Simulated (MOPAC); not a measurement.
# PM6-D3 run of C2H6FSb (SMILES C[CH2][SbH][F])

What is the vertical ionisation energy of C2H6FSb at PM6-D3? 

The calculation is run with MOPAC 23.2.5.

2 further runs of the same task are left out: 2 set aside as unsound or not needed.

## (1) The system as given

C2H6FSb: 10 atoms, total charge 0, spin state singlet. SMILES: `C[CH2][SbH][F]`. The shape was relaxed beforehand at PM6-D3. This is one conformer, not always the lowest.

Bond lengths: C1–C2 1.530 Å, C2–Sb3 2.183 Å, Sb3–F4 2.024 Å, C1–H5 1.102 Å, C1–H6 1.097 Å, C1–H7 1.098 Å, C2–H8 1.122 Å, C2–H9 1.116 Å, Sb3–H10 1.709 Å. Some angles: C1–C2–Sb3 118.1°, C2–Sb3–F4 95.5°, C1–C2–H8 106.4°, C1–C2–H9 106.6°, Sb3–C2–H8 110.5°, Sb3–C2–H9 112.6°, C2–C1–H5 109.9°, C2–C1–H6 113.5°, C2–C1–H7 113.2°, C2–Sb3–H10 99.8°.

## (2) Vibrational wavenumbers at PM6-D3

Input file run.mop:

```
PM6-D3 THERMO(298,398,100) FORCE AUX(PRECISION=9) THREADS=1

C[CH2][SbH][F]
C 0.307822 1 1.241938 1 -0.015346 1
C -0.685176 1 0.086834 1 -0.156683 1
Sb 0.090521 1 -1.874196 1 -0.721757 1
F -0.253221 1 -2.741903 1 1.074033 1
H -0.224699 1 2.160578 1 0.277647 1
H 0.832458 1 1.485087 1 -0.947032 1
H 1.058968 1 1.074024 1 0.767978 1
H -1.239019 1 0.024841 1 0.816704 1
H -1.493741 1 0.442089 1 -0.839555 1
H 1.759046 1 -1.615238 1 -0.456287 1
```

Run with:

```bash
$ mopac run.mop
```

run.out:

```text
MOPAC v23.2.5
PM6-D3 CALCULATION RESULTS
[...]
           Empirical Formula: C2 H6 Sb F  =    10 atoms
      MOLECULAR POINT GROUP   :   C1
[...]
 DIPOLE           X         Y         Z       TOTAL
 POINT-CHG.    -0.369     1.467    -5.783     5.978
 HYBRID        -2.002    -1.394     2.758     3.682
 SUM           -2.371     0.073    -3.025     3.845
          GRADIENT NORM =   0.00963
[...]
          ZERO POINT ENERGY      42.793 KCAL/MOL
[...]
 FREQUENCY            22.57         C  1 -- C  2         +23.7% (999.0%)      0.0%
[...]
 FREQUENCY           145.60         C  1 -- H  6         +18.3% (234.8%)     13.5%
[...]
 FREQUENCY          2676.22         C  1 -- H  5         +59.8% ( 79.9%)     99.4%
[...]
 FREQUENCY          2691.04         C  1 -- H  6         +51.5% ( 74.1%)     98.3%
[...]
 FREQUENCY          2718.66         C  2 -- H  9         +55.3% ( 73.3%)     97.9%
[...]
 FREQUENCY          2780.62         C  1 -- H  5         +34.0% ( 56.3%)     95.9%
[...]
   TEMP. (K)   PARTITION FUNCTION   H.O.F.    ENTHALPY  HEAT CAPACITY ENTROPY
                                   KCAL/MOL   CAL/MOLE    CAL/K/MOL  CAL/K/MOL
 298.00  VIB.     0.6088D+02                  2231.4422    14.6137    15.6533
         ROT.     0.1616D+06                   888.2803     2.9808    26.8132
         INT.     0.9839D+07                  3119.7225    17.5945    42.4665
         TRA.     0.2158D+28                  1480.4672     4.9680    41.3118
         TOT.                      -53.180    4600.1897    22.5625    83.7783
 298.00  VIB.     0.6088D+02                  2231.4422    14.6137    15.6533
         ROT.     0.1616D+06                   888.2803     2.9808    26.8132
[...]
           FORCE CONSTANT IN CARTESIAN COORDINATES (Millidynes/A)
    ATOM   CHEMICAL       X               Y               Z
   NUMBER   SYMBOL  FORCE CONSTANT  FORCE CONSTANT  FORCE CONSTANT
      1       C        6.991206        6.068113        6.317165
      2       C        6.488974        4.949719        5.559632
      3      Sb        2.905855        3.031704        3.257744
      4       F        0.526458        0.173077        2.564554
      5       H        1.171026        3.671089        0.536037
      6       H        1.323106        1.217527        2.864491
      7       H        1.314080        1.229391        2.863918
      8       H        1.021476        1.583963        2.629600
      9       H        1.057034        1.735229        2.492781
     10       H        1.572342        1.110877        0.322593
[...]
 * JOB ENDED NORMALLY *
[...]
```

Wall time 0.14 s (1 thread of Intel Xeon 6975P-C (Granite Rapids), shared host).

## (3) The doublet cation: a single-point energy at PM6-D3

Input file run.mop:

```
UHF DOUBLET 1SCF DISP CHARGE=1 PM6-D3 THREADS=1 AUX(PRECISION=6)


C      0.307822 1     1.241938 1    -0.015346 1
C     -0.685176 1     0.086834 1    -0.156683 1
Sb     0.090521 1    -1.874196 1    -0.721757 1
F     -0.253221 1    -2.741903 1     1.074033 1
H     -0.224699 1     2.160578 1     0.277647 1
H      0.832458 1     1.485087 1    -0.947032 1
H      1.058968 1     1.074024 1     0.767978 1
H     -1.239019 1     0.024841 1     0.816704 1
H     -1.493741 1     0.442089 1    -0.839555 1
H      1.759046 1    -1.615238 1    -0.456287 1
```

Run with:

```bash
$ mopac run.mop
```

run.out:

```text
MOPAC v23.2.5
PM6-D3 CALCULATION RESULTS
[...]
           Empirical Formula: C2 H6 Sb F  =    10 atoms
      MOLECULAR POINT GROUP   :   C1
[...]
     SCF FIELD WAS ACHIEVED
[...]
                              SUM =        157.20787 KCAL/MOL = FINAL HEAT OF FORMATION
          TOTAL ENERGY            =       -914.62335 EV
          ELECTRONIC ENERGY       =      -2421.14352 EV
          CORE-CORE REPULSION     =       1506.52017 EV
          COSMO AREA              =        129.11 SQUARE ANGSTROMS
          COSMO VOLUME            =        121.31 CUBIC ANGSTROMS
          IONIZATION POTENTIAL    =         16.149142 EV
          ALPHA SOMO LUMO (EV)    =        -16.149 -5.733
          BETA  SOMO LUMO (EV)    =        -16.370 -8.304
          NO. OF ALPHA ELECTRONS  =         13
          NO. OF BETA  ELECTRONS  =         12
          MOLECULAR WEIGHT        =        170.8178         POINT GROUP:  C1
[...]
                             CARTESIAN COORDINATES
   1    C        0.307822000     1.241938000    -0.015346000
   2    C       -0.685176000     0.086834000    -0.156683000
   3   Sb        0.090521000    -1.874196000    -0.721757000
   4    F       -0.253221000    -2.741903000     1.074033000
   5    H       -0.224699000     2.160578000     0.277647000
   6    H        0.832458000     1.485087000    -0.947032000
   7    H        1.058968000     1.074024000     0.767978000
   8    H       -1.239019000     0.024841000     0.816704000
   9    H       -1.493741000     0.442089000    -0.839555000
  10    H        1.759046000    -1.615238000    -0.456287000
           Empirical Formula: C2 H6 Sb F  =    10 atoms
[...]
              NET ATOMIC CHARGES AND DIPOLE CONTRIBUTIONS
  ATOM NO.   TYPE          CHARGE      No. of ELECS.   s-Pop       p-Pop       d-Pop
    1          C          -0.390632        4.3906     1.07461     3.31602
    2          C          -0.648944        4.6489     1.10308     3.54587
    3         Sb           1.511641        3.4884     1.26257     2.21627     0.00952
    4          F          -0.465331        7.4653     1.97102     5.49431
    5          H           0.192537        0.8075     0.80746
    6          H           0.158865        0.8411     0.84114
    7          H           0.166324        0.8337     0.83368
    8          H           0.247038        0.7530     0.75296
    9          H           0.225113        0.7749     0.77489
   10          H           0.003390        0.9966     0.99661
 DIPOLE           X         Y         Z       TOTAL
 POINT-CHG.     0.931     1.721    -4.956     5.329
 HYBRID        -0.274    -0.192     0.869     0.931
 SUM            0.658     1.529    -4.087     4.413
[...]
                    (S**2)  =    0.754110
[...]
 * JOB ENDED NORMALLY *
[...]
```

Wall time 0.04 s (1 thread of Intel Xeon 6975P-C (Granite Rapids), shared host).

## (4) Results

Level: PM6-D3.

```
                                          quantity           value
                  run 2, PM6-D3: heat of formation  -53.2 kcal/mol
         run 2, PM6-D3: lowest harmonic wavenumber         23 cm⁻¹
        run 2, PM6-D3: highest harmonic wavenumber       2781 cm⁻¹
                  run 2, PM6-D3: zero-point energy    179.0 kJ/mol
                      doublet cation: total energy    -33.61179 Eh
        doublet cation: HOMO energy (over α and β)       -16.15 eV
        doublet cation: LUMO energy (over α and β)        -8.30 eV
                 doublet cation: dispersion energy    -5.55 kJ/mol
                 doublet cation: heat of formation  157.2 kcal/mol
                              doublet cation: ⟨S²⟩           0.754
vertical ionisation energy (to the doublet cation)        9.123 eV
```

Removing an electron at fixed nuclei costs 9.12 eV (210 kcal/mol). All 24 modes (run 2, PM6-D3) are real, though the softest (23 cm⁻¹) is within numerical noise.
